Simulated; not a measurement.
**Si24H12C4 slab: relaxing the atoms and phonons**

The task, for Si24H12C4 slab: 2 runs in a chain (relaxing the atoms and phonons).

Computed with an electronic-structure code (DFT PBE, scalar-relativistic, plane waves, PAW, unless a step's input says otherwise).

### 1 Starting point

Symmetry: Pmm2, No. 25, orthorhombic system. Conventional cell: a = 3.840 Å, b = 7.681 Å, c = 22.809 Å, α = 90.00°, β = 90.00°, γ = 90.00°. Around Si (site symmetry m) lie 1 C at 1.85 Å. Si (site symmetry m) is surrounded by 4 Si at 2.33 to 2.35 Å. Si (site symmetry mm2) has 4 Si at 2.35 Å as nearest neighbours. Around Si (site symmetry m) lie 4 Si at 2.35 Å. Around Si (site symmetry m) lie 2 H at 1.48 Å. Only part of the 12 independent sites is listed.

Coordinates:

```cif
data_structure
_symmetry_space_group_name_H-M 'P 1'
_symmetry_Int_Tables_number 1
_cell_length_a 7.6806
_cell_length_b 7.6806
_cell_length_c 22.8087
_cell_angle_alpha 90.000
_cell_angle_beta 90.000
_cell_angle_gamma 90.000
_cell_volume 1345.52
loop_
_atom_site_label
_atom_site_type_symbol
_atom_site_fract_x
_atom_site_fract_y
_atom_site_fract_z
_atom_site_occupancy
Si1 Si 0.09506 0.00000 0.65583 1
Si2 Si 0.09506 0.50000 0.65583 1
Si3 Si 0.40494 0.00000 0.65583 1
Si4 Si 0.40494 0.50000 0.65583 1
Si5 Si 0.00000 0.25000 0.60727 1
Si6 Si 0.00000 0.75000 0.60727 1
Si7 Si 0.50000 0.25000 0.60727 1
Si8 Si 0.50000 0.75000 0.60727 1
Si9 Si 0.25000 0.25000 0.54774 1
Si10 Si 0.25000 0.75000 0.54774 1
Si11 Si 0.75000 0.25000 0.54774 1
Si12 Si 0.75000 0.75000 0.54774 1
Si13 Si 0.25000 0.00000 0.48821 1
Si14 Si 0.25000 0.50000 0.48821 1
Si15 Si 0.75000 0.00000 0.48821 1
Si16 Si 0.75000 0.50000 0.48821 1
Si17 Si 0.00000 0.00000 0.42868 1
Si18 Si 0.00000 0.50000 0.42868 1
Si19 Si 0.50000 0.00000 0.42868 1
Si20 Si 0.50000 0.50000 0.42868 1
Si21 Si 0.00000 0.25000 0.36916 1
Si22 Si 0.00000 0.75000 0.36916 1
Si23 Si 0.50000 0.25000 0.36916 1
Si24 Si 0.50000 0.75000 0.36916 1
H1 H 0.84897 0.25000 0.32882 1
H2 H 0.15103 0.25000 0.32882 1
H3 H 0.84897 0.75000 0.32882 1
H4 H 0.15103 0.75000 0.32882 1
H5 H 0.34897 0.25000 0.32882 1
H6 H 0.65103 0.25000 0.32882 1
H7 H 0.34897 0.75000 0.32882 1
H8 H 0.65103 0.75000 0.32882 1
C1 C 0.16147 0.00000 0.73387 1
C2 C 0.33853 0.00000 0.73387 1
H9 H 0.08986 0.00000 0.77465 1
H10 H 0.41014 0.00000 0.77465 1
C3 C 0.16147 0.50000 0.73387 1
C4 C 0.33853 0.50000 0.73387 1
H11 H 0.08986 0.50000 0.77465 1
H12 H 0.41014 0.50000 0.77465 1
```

### 2 Relaxing the atoms: Si24H12C4 slab, no spin

input.yaml

```yaml
crystal:
  lattice:
    - [7.6805938572, 0.0, 0.0]
    - [0.0, 7.6805938572, 0.0]
    - [0.0, 0.0, 22.80875]
  atoms:
    - { symbol: Si, position: [0.0950640638, 0.0, 0.6558338357] }
    - { symbol: Si, position: [0.0950640638, 0.5, 0.6558338357] }
    - { symbol: Si, position: [0.4049359362, 0.0, 0.6558338357] }
    - { symbol: Si, position: [0.4049359362, 0.5, 0.6558338357] }
    - { symbol: Si, position: [0.0, 0.25, 0.607266948] }
    - { symbol: Si, position: [0.0, 0.75, 0.607266948] }
    - { symbol: Si, position: [0.5, 0.25, 0.607266948] }
    - { symbol: Si, position: [0.5, 0.75, 0.607266948] }
    - { symbol: Si, position: [0.25, 0.25, 0.5477393544] }
    - { symbol: Si, position: [0.25, 0.75, 0.5477393544] }
    - { symbol: Si, position: [0.75, 0.25, 0.5477393544] }
    - { symbol: Si, position: [0.75, 0.75, 0.5477393544] }
    - { symbol: Si, position: [0.25, 0.0, 0.4882117608] }
    - { symbol: Si, position: [0.25, 0.5, 0.4882117608] }
    - { symbol: Si, position: [0.75, 0.0, 0.4882117608] }
    - { symbol: Si, position: [0.75, 0.5, 0.4882117608] }
    - { symbol: Si, position: [0.0, 0.0, 0.4286841673] }
    - { symbol: Si, position: [0.0, 0.5, 0.4286841673] }
    - { symbol: Si, position: [0.5, 0.0, 0.4286841673] }
    - { symbol: Si, position: [0.5, 0.5, 0.4286841673] }
    - { symbol: Si, position: [0.0, 0.25, 0.3691565737] }
    - { symbol: Si, position: [0.0, 0.75, 0.3691565737] }
    - { symbol: Si, position: [0.5, 0.25, 0.3691565737] }
    - { symbol: Si, position: [0.5, 0.75, 0.3691565737] }
    - { symbol: H, position: [-0.1510299882, 0.25, 0.3288211761] }
    - { symbol: H, position: [0.1510299882, 0.25, 0.3288211761] }
    - { symbol: H, position: [-0.1510299882, 0.75, 0.3288211761] }
    - { symbol: H, position: [0.1510299882, 0.75, 0.3288211761] }
    - { symbol: H, position: [0.3489700118, 0.25, 0.3288211761] }
    - { symbol: H, position: [0.6510299882, 0.25, 0.3288211761] }
    - { symbol: H, position: [0.3489700118, 0.75, 0.3288211761] }
    - { symbol: H, position: [0.6510299882, 0.75, 0.3288211761] }
    - { symbol: C, position: [0.1614651793, 0.0, 0.7338740615] }
    - { symbol: C, position: [0.3385348207, 0.0, 0.7338740615] }
    - { symbol: H, position: [0.0898561332, 0.0, 0.7746478873] }
    - { symbol: H, position: [0.4101438668, 0.0, 0.7746478873] }
    - { symbol: C, position: [0.1614651793, 0.5, 0.7338740615] }
    - { symbol: C, position: [0.3385348207, 0.5, 0.7338740615] }
    - { symbol: H, position: [0.0898561332, 0.5, 0.7746478873] }
    - { symbol: H, position: [0.4101438668, 0.5, 0.7746478873] }
scf:
  occupations: { method: gaussian, width: 0.05 }
output:
  forces: true
  write_density: true
  write_potential: true
  elf: true
  volumetric_format: npy
hamiltonian:
  xc: pbe
kpoints:
  mp_grid: { grid: [3, 3, 1] }
efield:
  axis: 3
  dipole_correction: true
relax:
  f_tol: 0.008
  max_steps: 100
  constraints: [{ sites: [20, 21, 22, 23, 24, 25, 26, 27, 28, 29, 30, 31] }]
```

Command:

```
$ dft run input.yaml --threads 8 --pin off --max-ram 12288MiB --backend cpu --events-out ev --progress --plain --runs-dir out
```

Log:

```text
Warning: RAYON_NUM_THREADS=8 ignored (pool sized by the plan → 8); use --threads N
Engine: dft, aarch64-unknown-linux-gnu
Pseudopotentials: kind: paw
Pseudopotential: Si, paw, valence charge 4, recommended cutoff 420 eV (normal), Si.paw
Pseudopotential: H, paw, valence charge 1, recommended cutoff 420 eV (normal), H.paw
Pseudopotential: C, paw, valence charge 4, recommended cutoff 420 eV (normal), C.paw
Functional definition: PBE
  parameter kappa = 0.804
  parameter beta = 0.06672455060314922
  exchange = pbe_x(kappa = kappa, mu = beta*pi^2/3)
  correlation = pbe_c(beta = beta)
Crystal: 40 atoms, lattice volume = 1345.523 Å³
Basis set: ecut = 420 eV, 26273 PW (Γ), exchange–correlation on 108×108×320 points (8 copies of the dense FFT grid, shifted against one another)
Bands: 102, of which v1, the nominal top of the filled ones, is band 62 counted from 1 (61 counted from 0)
Symmetry: 8 space group operations
Space group: Pmm2 (ITA 25), of the structure as read, at distance tolerance 1.1e-4 Å
k-points: 4 of 9
Non-local potential: Si, projectors of the file, l = 0: 2, l = 1: 2, l = 2: 2
Non-local potential: H, projectors of the file, l = 0: 2, l = 1: 1
Non-local potential: C, projectors of the file, l = 0: 2, l = 1: 2, l = 2: 1
PAW form: soft (Blöchl's): semilocal exchange-correlation on the pseudo side does not see the compensation charge
PAW one-centre angular grid: Si, 110 points (default); XC on 64 Gauss nodes
PAW one-centre angular grid: H, 110 points (default); XC on 64 Gauss nodes
PAW one-centre angular grid: C, 110 points (default); XC on 64 Gauss nodes
Initial density: superposition of atomic densities (neutral atoms: chi_scale 0, normalization atom), corrected by the library's trained network
Initial wavefunctions: pseudopotential atomic-orbital guess
Functional: x = pbe(κ = 0.804, μ = 0.2195149727645171), c = pbe(β = 0.06672455060314922)
SCF iter   1: F=—  HF=-16447.602833 eV  |F-HF|=—  |Δ(HF+E_count)|=         —  Δρ=2.46e-3  dr2=6.47e-1  ethr=1.77e-3  p=-0.026 e·Å  D=-3.48e-3 V/Å  ΔV_dip=0.08 eV  dr2_dipole=3.90e-1  V_vac-E_F(+/−)=4.15/4.07 eV  ⟨swp⟩=8.5  Hψ=2379  notcnv=0  defer=43
efield: sawtooth ramp at fractional position 0.0017 (placed from the atoms, in the widest stretch of the axis that holds none; the zero of the levels goes with the place), width 0.1000; the density the first Hamiltonian is built on has a dipole p = -0.026 e·Å; the dipole correction subtracts the counter field D = -3.48e-3 V/Å, which shifts the + side's vacuum level by +0.08 eV against the − side's; the planar-averaged density in the ramp window peaks in size at 9.5e-5 e/Å³
preconditioner: auto → Resta (q_TF=auto, 1.834 Å⁻¹)  ε∞=2.6  [insulator: Δε(μ)=1.153 eV  Ē_g=8.892 eV  σ=0.050 eV  W_gap=1.00  n_scr=136 (ndim 8)  ℏωp=11.3 eV  f_vac=0.500  D(μ)=0.00/eV (n_scr^D=0)  ε∞_Penn≈2.6  vacuum switching on, ρ_ref=5.7e-3 e/Å³]
SCF iter   2: F=—  HF=-16447.570589 eV  |F-HF|=—  |Δ(HF+E_count)|=   3.22e-2  Δρ=2.47e-3  dr2=6.64e-1  ethr=5.22e-4  p=0.478 e·Å  D=6.43e-2 V/Å  ΔV_dip=-1.47 eV  dr2_dipole=2.66e-1  V_vac-E_F(+/−)=3.25/4.71 eV  ⟨swp⟩=3.0  Hψ=568  notcnv=0  defer=136
SCF iter   3: F=—  HF=-16447.484930 eV  |F-HF|=—  |Δ(HF+E_count)|=   8.57e-2  Δρ=1.03e-3  dr2=2.39e-2  ethr=5.22e-4  p=0.255 e·Å  D=3.43e-2 V/Å  ΔV_dip=-0.78 eV  dr2_dipole=5.79e-3  V_vac-E_F(+/−)=3.59/4.37 eV  ⟨swp⟩=2.5  Hψ=379  notcnv=0  defer=136
SCF iter   4: F=—  HF=-16447.485802 eV  |F-HF|=—  |Δ(HF+E_count)|=   8.72e-4  Δρ=2.92e-4  dr2=2.25e-3  ethr=1.93e-5  p=0.310 e·Å  D=4.16e-2 V/Å  ΔV_dip=-0.95 eV  dr2_dipole=7.51e-5  V_vac-E_F(+/−)=3.47/4.42 eV  ⟨swp⟩=2.0  Hψ=687  notcnv=0  defer=136
SCF iter   5: F=—  HF=-16447.486478 eV  |F-HF|=—  |Δ(HF+E_count)|=   6.76e-4  Δρ=1.14e-4  dr2=3.40e-4  ethr=1.82e-6  p=0.321 e·Å  D=4.31e-2 V/Å  ΔV_dip=-0.98 eV  dr2_dipole=4.05e-6  V_vac-E_F(+/−)=3.43/4.42 eV  ⟨swp⟩=2.0  Hψ=436  notcnv=0  defer=136
SCF iter   6: F=—  HF=-16447.486957 eV  |F-HF|=—  |Δ(HF+E_count)|=   4.80e-4  Δρ=4.52e-5  dr2=1.09e-4  ethr=2.74e-7  p=0.324 e·Å  D=4.35e-2 V/Å  ΔV_dip=-0.99 eV  dr2_dipole=1.72e-6  V_vac-E_F(+/−)=3.43/4.43 eV  ⟨swp⟩=2.2  Hψ=493  notcnv=0  defer=136
SCF iter   7: F=—  HF=-16447.486961 eV  |F-HF|=—  |Δ(HF+E_count)|=   4.23e-6  Δρ=1.48e-5  dr2=3.33e-6  ethr=8.76e-8  p=0.323 e·Å  D=4.35e-2 V/Å  ΔV_dip=-0.99 eV  dr2_dipole=5.50e-8  V_vac-E_F(+/−)=3.43/4.42 eV  ⟨swp⟩=2.0  Hψ=394  notcnv=0  defer=136
SCF iter   8: F=-16447.486966 eV  HF=-16447.486966 eV  |F-HF|=3.09e-7  |Δ(HF+E_count)|=   4.52e-6  Δρ=4.15e-6  dr2=2.38e-7  ethr=1.29e-9  p=0.324 e·Å  D=4.35e-2 V/Å  ΔV_dip=-0.99 eV  dr2_dipole=4.55e-9  V_vac-E_F(+/−)=3.43/4.42 eV  ⟨swp⟩=11.0  Hψ=2687  notcnv=0
SCF 1 converged in 8 iterations: F = -16447.486966 eV  dr2 = 2.38e-7
relax step   1: F+E_penalty+E_count = -16447.48696629 eV  Δ(F+E_penalty+E_count) = +0.000e0 eV  max|allowed force component| = 7.066e-1 eV/Å  Δτ_max = 0.0000 Å  (8 SCF iters, dr2 threshold 1.60e-6 eV, accepted)
[... 13 lines left out ...]
relax step   2: F+E_penalty+E_count = -16447.70991427 eV  Δ(F+E_penalty+E_count) = -2.229e-1 eV  max|allowed force component| = 5.041e-1 eV/Å  Δτ_max = 0.1220 Å  (7 SCF iters, dr2 threshold 3.12e-5 eV, accepted)
[... 20 lines left out ...]
relax step   4: F+E_penalty+E_count = -16447.74671112 eV  Δ(F+E_penalty+E_count) = +2.312e-3 eV  max|allowed force component| = 5.283e-1 eV/Å  Δτ_max = 0.0203 Å  (6 SCF iters, dr2 threshold 6.78e-6 eV, rejected (line search))
[... 20 lines left out ...]
relax step   6: F+E_penalty+E_count = -16447.75320373 eV  Δ(F+E_penalty+E_count) = -3.882e-4 eV  max|allowed force component| = 2.926e-3 eV/Å  Δτ_max = 0.0075 Å  (6 SCF iters, accepted)
NSCF: frozen V_eff on 4 k-points
[... 1 line left out ...]
WARN: The output density's exchange-correlation potential varies sharply where the density is thin. Do not read a vacuum level from v_tot or v_xc, or from such a field of the output density. On a cell that repeats whose density bears no net charge and no dipole along the vacuum's axis use v_es (v_loc + v_h of the components); under efield.dipole_correction with no amplitude use v_es + v_field, which holds any external_charges[].barrier, or the levels of the report's work_function block, which leave it out; under a non-zero efield.amplitude the vacuum is tilted and has no level; on a cell that repeats and bears such a dipole with no correction it is tilted too, and efield.dipole_correction with no amplitude gives each side of its ramp a level where efield: is served; in a cell that repeats whose density bears a net charge (total_charge, or a fill off its count) it is curved and has none; of a slab under crystal.periodic whose density bears no net charge use v_es, which has a level on each side, short of where the two are joined; of another it falls or rises all the way out and has none; of a slab beside external_charges read slab_vacuum_level instead, which it has where they leave it neutral. The grid or the basis barely resolves most such structure, and the values can differ between equally converged runs; as a rule a tighter scf.convergence.dr2_threshold does not remove it. Where the density itself ripples (under the LDA too) a higher basis.ecutwfc lessens it. The files hold the spikes' plane waves up to the density's cutoff. Files: v_tot_of_output_density and the like, and their columns of v_z.tsv (output.write_potential); v_xc_of_output_density and the like, and their columns of v_comp_z.tsv (output.write_potential_components). Measured: with its Gaussian average of σ = 0.25 Å subtracted twice, the exchange-correlation potential is over 0.1 eV at 2312 of the grid points where the equally averaged density (valence and model cores) is under 1e-3 e/Å³, and 0.634 eV at the most among them, at an averaged density of 3.2e-4 e/Å³. The input density's (outcome.potential() and, of a run that writes arrays, v_tot and v_xc) is over 0.1 eV, so measured, at 2320 points of its own thin density, 0.636 eV at the most. See output.write_potential in the manual, Limitations
SCF converged after 6 iterations
Free energy (F): -16447.753204 eV
Harris-Foulkes:  -16447.753204 eV  (|F-HF|=1.38e-8)
Internal energy: -16447.753204 eV  (E = F + TS)
E sigma→0 (E₀):  -16447.753204 eV
Fermi energy:    0.199996 eV
Dipole field:    D = 0.038665 V/Å  (p = 0.287509 e·Å, saw-weighted, corrected)
Work function:   Φ+ = 3.5019 eV   Φ− = 4.3837 eV
Levels:          The Fermi level and band energies are counted from a zero that moves with the ramp; work functions are not
--- Per-component energies (eV) ---
  E_band       = -679.854597
  E_kinetic    = 1491.742880
  E_local      = -27495.982643  (includes V_loc(G=0)·N_el)
  E_nonlocal   = 753.984235
  E_hartree    = 13078.994920
  E_xc         = -1621.456894
  E_vxc        = -1494.071606  (∫ρ·V_xc dr)
  E_paw        = -12710.919848  (= ΣΔE_a)
  E_vpaw       = -94.526789  (= ΣTr[D̂ρ^β])
  E_aug_tail   = -0.015319  (compensation charges beyond the density's cutoff)
  E_efield     = 0.005558  (sawtooth field / dipole correction)
  E_vefield    = 1.030259  (∫n·V_field dr)
  E_ewald      = 10055.893906
  E_smearing   = -0.000000  (= −TS)
  E_closure    = -0.000000  (closes the sum)
  Σ components = -16447.753204   (vs F -16447.753204, Δ=0.00e0)
--- Forces (eV/Å), atoms counted from 1 ---
  atom   1  Si     0.00292612     0.00000000     0.00040942
  atom   2  Si     0.00292612     0.00000000     0.00040942
  atom   3  Si    -0.00292612     0.00000000     0.00040942
  atom   4  Si    -0.00292612     0.00000000     0.00040942
  atom   5  Si    -0.00041543     0.00000000    -0.00038308
  atom   6  Si    -0.00041543     0.00000000    -0.00038308
  atom   7  Si     0.00041543     0.00000000    -0.00038308
  atom   8  Si     0.00041543     0.00000000    -0.00038308
  atom   9  Si     0.00000000     0.00000000     0.00063116
  atom  10  Si     0.00000000     0.00000000     0.00063116
  atom  11  Si    -0.00000000    -0.00000000    -0.00073589
  atom  12  Si    -0.00000000     0.00000000    -0.00073589
  atom  13  Si     0.00000000     0.00000000     0.00007200
  atom  14  Si     0.00000000     0.00000000     0.00007200
  atom  15  Si     0.00000000     0.00000000     0.00046111
  atom  16  Si     0.00000000     0.00000000     0.00046111
  atom  17  Si    -0.00118640     0.00000000     0.00028539
  atom  18  Si    -0.00118640     0.00000000     0.00028539
  atom  19  Si     0.00118640    -0.00000000     0.00028539
  atom  20  Si     0.00118640    -0.00000000     0.00028539
  atom  21  Si    -0.19483092    -0.00000000     0.02403477
  atom  22  Si    -0.19483092    -0.00000000     0.02403477
  atom  23  Si     0.19483092    -0.00000000     0.02403477
  atom  24  Si     0.19483092    -0.00000000     0.02403477
  atom  25  H      0.12073167     0.00000000    -0.04144143
  atom  26  H     -0.09922338     0.00000000     0.01737662
  atom  27  H      0.12073167     0.00000000    -0.04144143
  atom  28  H     -0.09922338     0.00000000     0.01737662
  atom  29  H      0.09922338     0.00000000     0.01737662
  atom  30  H     -0.12073167    -0.00000000    -0.04144143
  atom  31  H      0.09922338     0.00000000     0.01737662
  atom  32  H     -0.12073167    -0.00000000    -0.04144143
  atom  33  C      0.00035355    -0.00000000     0.00095790
  atom  34  C     -0.00035355     0.00000000     0.00095790
  atom  35  H      0.00088958     0.00000000    -0.00137677
  atom  36  H     -0.00088958     0.00000000    -0.00137677
  atom  37  C      0.00035355    -0.00000000     0.00095790
  atom  38  C     -0.00035355     0.00000000     0.00095790
  atom  39  H      0.00088958     0.00000000    -0.00137677
  atom  40  H     -0.00088958     0.00000000    -0.00137677
  max |Σ_I F_I| component: 3.08e-4 eV/Å
--- Band table (eV) ---
[... 4 lines left out ...]
--- Relaxed structure (6 steps of the walk, 5 accepted, 0 SCFs on fresh bases) ---
  F+E_penalty+E_count = -16447.75320373 eV   max|allowed force component| = 2.926e-3 eV/Å
  atoms:
    - { symbol: Si, position: [0.09618711481670035, 5.015054773614455e-35, 0.6596887249497916] }
    - { symbol: Si, position: [0.09618711481670035, 0.5, 0.6596887249497916] }
    - { symbol: Si, position: [0.4038128851832996, 0.0, 0.6596887249497916] }
    - { symbol: Si, position: [0.4038128851832996, 0.5, 0.6596887249497916] }
    - { symbol: Si, position: [0.006919392048336022, 0.25, 0.6094527714719312] }
    - { symbol: Si, position: [0.006919392048336022, 0.7499999999999999, 0.6094527714719312] }
    - { symbol: Si, position: [0.493080607951664, 0.25, 0.6094527714719312] }
    - { symbol: Si, position: [0.493080607951664, 0.7499999999999999, 0.6094527714719312] }
    - { symbol: Si, position: [0.25, 0.25, 0.5450123959565939] }
    - { symbol: Si, position: [0.25, 0.7499999999999999, 0.5450123959565939] }
    - { symbol: Si, position: [0.7499999999999999, 0.25, 0.5523305999819411] }
    - { symbol: Si, position: [0.7499999999999999, 0.7499999999999999, 0.5523305999819411] }
    - { symbol: Si, position: [0.25, 9.873389085553457e-35, 0.48601436932646325] }
    - { symbol: Si, position: [0.25, 0.5, 0.48601436932646325] }
    - { symbol: Si, position: [0.7499999999999999, 1.9590057709431464e-36, 0.4908916394841653] }
    - { symbol: Si, position: [0.7499999999999999, 0.5, 0.4908916394841653] }
    - { symbol: Si, position: [-0.002732907523545309, -2.7034279639015417e-35, 0.4283345775236111] }
    - { symbol: Si, position: [-0.0027329075235453084, 0.5, 0.4283345775236111] }
    - { symbol: Si, position: [0.5027329075235453, -3.918011541886293e-37, 0.4283345775236111] }
    - { symbol: Si, position: [0.5027329075235453, 0.5, 0.4283345775236111] }
    - { symbol: Si, position: [0.0, 0.25, 0.3691565737] }
    - { symbol: Si, position: [0.0, 0.7499999999999999, 0.3691565737] }
    - { symbol: Si, position: [0.5, 0.25, 0.3691565737] }
    - { symbol: Si, position: [0.5, 0.7499999999999999, 0.3691565737] }
    - { symbol: H, position: [-0.1510299882, 0.25, 0.32882117610000006] }
    - { symbol: H, position: [0.1510299882, 0.25, 0.32882117610000006] }
    - { symbol: H, position: [-0.1510299882, 0.7499999999999999, 0.32882117610000006] }
    - { symbol: H, position: [0.1510299882, 0.7499999999999999, 0.32882117610000006] }
    - { symbol: H, position: [0.3489700117999999, 0.25, 0.32882117610000006] }
    - { symbol: H, position: [0.6510299882, 0.25, 0.32882117610000006] }
    - { symbol: H, position: [0.3489700117999999, 0.7499999999999999, 0.32882117610000006] }
    - { symbol: H, position: [0.6510299882, 0.7499999999999999, 0.32882117610000006] }
    - { symbol: C, position: [0.1617546049558288, -6.268818467018068e-36, 0.7404306914592946] }
    - { symbol: C, position: [0.3382453950441712, -9.403227700527102e-36, 0.7404306914592946] }
    - { symbol: H, position: [0.08278985038371968, 1.0030262594554763e-34, 0.7804745151897703] }
    - { symbol: H, position: [0.4172101496162802, 1.018683000890436e-34, 0.7804745151897703] }
    - { symbol: C, position: [0.1617546049558288, 0.5, 0.7404306914592946] }
    - { symbol: C, position: [0.3382453950441712, 0.5, 0.7404306914592946] }
    - { symbol: H, position: [0.08278985038371968, 0.5, 0.7804745151897703] }
    - { symbol: H, position: [0.4172101496162802, 0.5, 0.7804745151897703] }
```

Wall time 49 s (8 threads of Arm Neoverse V1, shared host); peak memory 2.9 GiB.

Relaxation path:

```csv
step,E - E(step 1) (eV/cell),largest force component (eV/Å)
1,0.0000,0.7066
2,-0.2229,0.5041
3,-0.2621,0.2037
4,-0.2597,0.5283
5,-0.2658,0.0220
6,-0.2662,0.0029
```

Step 1 is the start. Step 4 was tried and not accepted.

The cell repeats along c, and a dipole correction in the vacuum removes the field between the copies.

Atoms 21, 22, 23, 24, 25, 26, 27, 28, 29, 30, 31, 32 (counted from 1; the input counts from 0) are held at their places.

Density in a lattice plane of the grid's cell (edges 7.68 and 22.81 Å, at 0.000 of the third edge), which holds Si and C and H.

Values in e/Å³, 12 rows by 6 columns:
```
0.00 0.00 0.00 0.00 0.00 0.00
0.01 0.01 0.01 0.01 0.00 0.00
0.14 1.85 1.81 0.15 0.00 0.00
0.29 0.36 0.37 0.28 0.02 0.02
0.05 0.05 0.05 0.05 0.03 0.03
0.10 0.31 0.32 0.10 0.32 0.31
0.12 0.18 0.18 0.13 0.17 0.17
0.03 0.01 0.01 0.03 0.01 0.01
0.00 0.00 0.00 0.00 0.00 0.00
0.00 0.00 0.00 0.00 0.00 0.00
0.00 0.00 0.00 0.00 0.00 0.00
0.00 0.00 0.00 0.00 0.00 0.00
```
Columns run along the first of these edges and rows up along the second, over one cell in 6 and 12 even steps from the bottom left corner. Atoms in the plane (fractional): Si at (0.10, 0.66), Si at (0.40, 0.66), Si at (0.25, 0.49), Si at (0.75, 0.49), Si at (1.00, 0.43), Si at (0.50, 0.43), C at (0.16, 0.74), C at (0.34, 0.74), H at (0.08, 0.78), H at (0.42, 0.78).

ELF in the same plane.

Values, 12 rows by 6 columns:
```
0.00 0.00 0.00 0.00 0.00 0.00
0.76 0.16 0.14 0.75 0.00 0.01
0.52 0.20 0.15 0.51 0.00 0.00
0.45 0.44 0.43 0.45 0.09 0.10
0.07 0.05 0.05 0.07 0.03 0.03
0.26 0.39 0.39 0.27 0.42 0.42
0.29 0.56 0.57 0.28 0.53 0.52
0.05 0.01 0.01 0.05 0.01 0.01
0.00 0.00 0.00 0.00 0.00 0.00
0.00 0.00 0.00 0.00 0.00 0.00
0.00 0.00 0.00 0.00 0.00 0.00
0.00 0.00 0.00 0.00 0.00 0.00
```
Columns run along the first of these edges and rows up along the second, over one cell in 6 and 12 even steps from the bottom left corner. Atoms in the plane (fractional): Si at (0.10, 0.66), Si at (0.40, 0.66), Si at (0.25, 0.49), Si at (0.75, 0.49), Si at (1.00, 0.43), Si at (0.50, 0.43), C at (0.16, 0.74), C at (0.34, 0.74), H at (0.08, 0.78), H at (0.42, 0.78).

Both are smooth fields of the valence electrons: close to the nuclei they are not physical.

Maxima of ELF outside the ion cores: 1.00 at H; 0.96 on the Si–Si line, 1.1 Å from Si; 0.95 on the C–Si line, 0.9 Å from C.

(Part 1 of 2 ends here.)
